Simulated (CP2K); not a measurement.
# C3H3BN2 (SMILES CB(C#N)C#N) at GFN1-xTB

What is the energy change on altering one bond length of C3H3BN2 at GFN1-xTB? 

The calculation is run with CP2K 2026.2.

5 further runs of the same task are left out: 1 that didn't finish, 4 set aside as unsound or not needed.

## 1. The structure to begin with

The species is C3H3BN2 (9 atoms), meant as a singlet with charge 0. SMILES: `CB(C#N)C#N`. The coordinates come from a PBE0-D4/def2-TZVP relaxation.

Bond lengths: C1–B2 1.544 Å, B2–C3 1.532 Å, C3–N4 1.152 Å, B2–C5 1.532 Å, C5–N6 1.152 Å, C1–H7 1.102 Å, C1–H8 1.090 Å, C1–H9 1.090 Å. Some angles: C1–B2–C3 121.5°, C1–B2–C5 121.5°, C3–B2–C5 116.9°, B2–C3–N4 178.2°, B2–C5–N6 178.3°, B2–C1–H7 105.6°, B2–C1–H8 113.4°, B2–C1–H9 113.5°, H7–C1–H8 106.3°, H7–C1–H9 106.4°.

## 2. A single-point energy at GFN1-xTB

Input file qs.inp:

```
&GLOBAL
  PROJECT qs
  RUN_TYPE ENERGY
  PRINT_LEVEL MEDIUM
&END GLOBAL

&FORCE_EVAL
  METHOD Quickstep
  &DFT
    CHARGE 0
    MULTIPLICITY 1
    &QS
      METHOD XTB
      EPS_DEFAULT 1.0E-10
      &XTB
        GFN_TYPE TBLITE
        &TBLITE
          METHOD GFN1
        &END TBLITE
        CHECK_ATOMIC_CHARGES F
      &END XTB
    &END QS
    &POISSON
      PERIODIC NONE
      POISSON_SOLVER ANALYTIC
    &END POISSON
    &SCF
      SCF_GUESS ATOMIC
      EPS_SCF 1.0E-06
      MAX_SCF 150
      ADDED_MOS 8
      &DIAGONALIZATION
        ALGORITHM STANDARD
      &END DIAGONALIZATION
      &MIXING
        METHOD DIRECT_P_MIXING
        ALPHA 0.4
      &END MIXING
      &SMEAR ON
        METHOD FERMI_DIRAC
        ELECTRONIC_TEMPERATURE [K] 300
      &END SMEAR
    &END SCF
    &PRINT
      &MOMENTS
        PERIODIC F
        REFERENCE COM
        MAX_MOMENT 1
      &END MOMENTS
      &MO ON
        ENERGIES T
        OCCUPATION_NUMBERS T
        NDIGITS 6
        &EACH
          QS_SCF 0
        &END EACH
        ADD_LAST NUMERIC
      &END MO
      &HIRSHFELD OFF
      &END HIRSHFELD
    &END PRINT
  &END DFT
  &SUBSYS
    &CELL
      ABC [angstrom] 14.8 16.3 16.1
      PERIODIC NONE
    &END CELL
    &COORD
      UNIT bohr
      C     -0.7445521    -1.0977419     1.8617582
      B      0.3051908     0.2993326    -0.4743213
      C      1.5646932    -1.1319459    -2.6533645
      N      2.5084225    -2.2648368    -4.2562302
      C      0.0419519     3.1677479    -0.7681737
      N     -0.1791460     5.3284608    -0.9270996
      H     -2.7096783    -1.5943619     1.3798780
      H      0.2205310    -2.8748404     2.2565220
      H     -0.8403612     0.0808803     3.5489057
    &END COORD
    &TOPOLOGY
      &CENTER_COORDINATES
      &END CENTER_COORDINATES
    &END TOPOLOGY
  &END SUBSYS
&END FORCE_EVAL
```

Command:

```sh
OMP_NUM_THREADS=1 cp2k.psmp -i qs.inp > qs.out 2>&1
```

Standard output:

```text
CP2K| version string:                                       CP2K version 2026.2
[...]
 GLOBAL| Method name                                                        CP2K
[...]
 GLOBAL| Run type                                                         ENERGY
[...]
                             - Atoms:                                          9
[...]
                             - Spherical basis functions:                     30
[...]
 Number of electrons:                                                         28
[...]
  *** SCF run converged in    14 steps ***
[...]
  Fermi energy:                                                -0.38732897801367
[...]
 TB_DIPOLE| Moment [Debye]         -0.99805026      -1.25763220       2.05913775
 TB_DIPOLE| Derivative [a.u.]       0.00000000       0.00000000       0.00000000
[...]
 ENERGY| Total FORCE_EVAL ( QS ) energy [hartree]            -15.684618392675743
[...]
```

Run time: 0.22 s. Hardware: 1 thread of Arm Neoverse V2, shared host.

## 3. The distorted shape at the same level

Input file qs.inp:

```
&GLOBAL
    PROJECT qs
    RUN_TYPE ENERGY
    PRINT_LEVEL MEDIUM
&END GLOBAL

&FORCE_EVAL
    METHOD Quickstep
    &DFT
        CHARGE 0
        MULTIPLICITY 1
        # Quickstep
        &QS
            METHOD XTB
            EPS_DEFAULT 1.0E-10
            &XTB
                GFN_TYPE TBLITE
                &TBLITE
                    METHOD GFN1
                &END TBLITE
                CHECK_ATOMIC_CHARGES F
            &END XTB
        &END QS
        # cluster boundary conditions
        &POISSON
            PERIODIC NONE
            POISSON_SOLVER ANALYTIC
        &END POISSON
        # self-consistent field
        &SCF
            SCF_GUESS ATOMIC
            EPS_SCF 1.0E-06
            MAX_SCF 150
            ADDED_MOS 8
            &DIAGONALIZATION
                ALGORITHM STANDARD
            &END DIAGONALIZATION
            &MIXING
                METHOD DIRECT_P_MIXING
                ALPHA 0.4
            &END MIXING
            &SMEAR ON
                METHOD FERMI_DIRAC
                ELECTRONIC_TEMPERATURE [K] 300
            &END SMEAR
        &END SCF
        # extra output
        &PRINT
            &MOMENTS
                PERIODIC F
                REFERENCE COM
                MAX_MOMENT 1
            &END MOMENTS
            &MO ON
                ENERGIES T
                OCCUPATION_NUMBERS T
                NDIGITS 6
                &EACH
                    QS_SCF 0
                &END EACH
                ADD_LAST NUMERIC
            &END MO
            &HIRSHFELD OFF
            &END HIRSHFELD
        &END PRINT
    &END DFT
    &SUBSYS
        &CELL
            ABC [angstrom] 14.8 16.8 16.1
            PERIODIC NONE
        &END CELL
        &COORD
            UNIT bohr
            C     -1.2271069    -0.2091700     1.6643706
            B     -0.1773640     1.1879045    -0.6717088
            C      1.0821384    -0.2433740    -2.8507520
            N      2.0258677    -1.3762649    -4.4536177
            C     -0.4406029     4.0563198    -0.9655612
            N     -0.6617008     6.2170327    -1.1244872
            H     -3.1922331    -0.7057900     1.1824905
            H      0.2205310    -2.8748404     2.2565220
            H     -1.3229160     0.9694522     3.3515181
        &END COORD
        &TOPOLOGY
            &CENTER_COORDINATES
            &END CENTER_COORDINATES
        &END TOPOLOGY
    &END SUBSYS
&END FORCE_EVAL
```

Command:

```sh
OMP_NUM_THREADS=1 cp2k.psmp -i qs.inp -o qs.out
```

Standard output:

```text
CP2K| version string:                                       CP2K version 2026.2
[...]
 GLOBAL| Method name                                                        CP2K
[...]
 GLOBAL| Run type                                                         ENERGY
[...]
                             - Atoms:                                          9
[...]
                             - Spherical basis functions:                     30
[...]
 Number of electrons:                                                         28
[...]
  *** SCF run converged in    14 steps ***
[...]
  Fermi energy:                                                -0.38913708937352
[...]
 TB_DIPOLE| Moment [Debye]         -1.00778033      -1.12894384       2.01109594
 TB_DIPOLE| Derivative [a.u.]       0.00000000       0.00000000       0.00000000
[...]
 ENERGY| Total FORCE_EVAL ( QS ) energy [hartree]            -15.609207870884065
[...]
```

It took 0.22 s on 1 thread of Arm Neoverse V2, shared host.

## 4. What came out

Level: GFN1-xTB.

```
                                                         quantity         value
                                        first shape: total energy  -15.68462 Eh
           first shape: dipole moment (from atomic charges alone)        2.61 D
                                         first shape: HOMO energy     -13.06 eV
                                         first shape: LUMO energy      -9.64 eV
                                       first shape: HOMO–LUMO gap       3.42 eV
                                   first shape: dispersion energy  -7.97 kJ/mol
                                    distorted shape: total energy  -15.60921 Eh
       distorted shape: dipole moment (from atomic charges alone)        2.52 D
                                     distorted shape: HOMO energy     -13.00 eV
                                     distorted shape: LUMO energy      -9.69 eV
                                   distorted shape: HOMO–LUMO gap       3.31 eV
                               distorted shape: dispersion energy  -8.74 kJ/mol
energy change with the C1–H8 bond stretched from 1.090 to 1.635 Å      2.052 eV
```

With the C1–H8 bond stretched from 1.090 to 1.635 Å the energy rises by 2.05 eV (47 kcal/mol). The first shape isn't relaxed at this level, so the change isn't measured from a minimum. The dipole (first shape) comes from point charges on the atoms alone, without atomic dipoles, so it is partial. The dipole (distorted shape) comes from point charges on the atoms alone, without atomic dipoles, so it is partial.
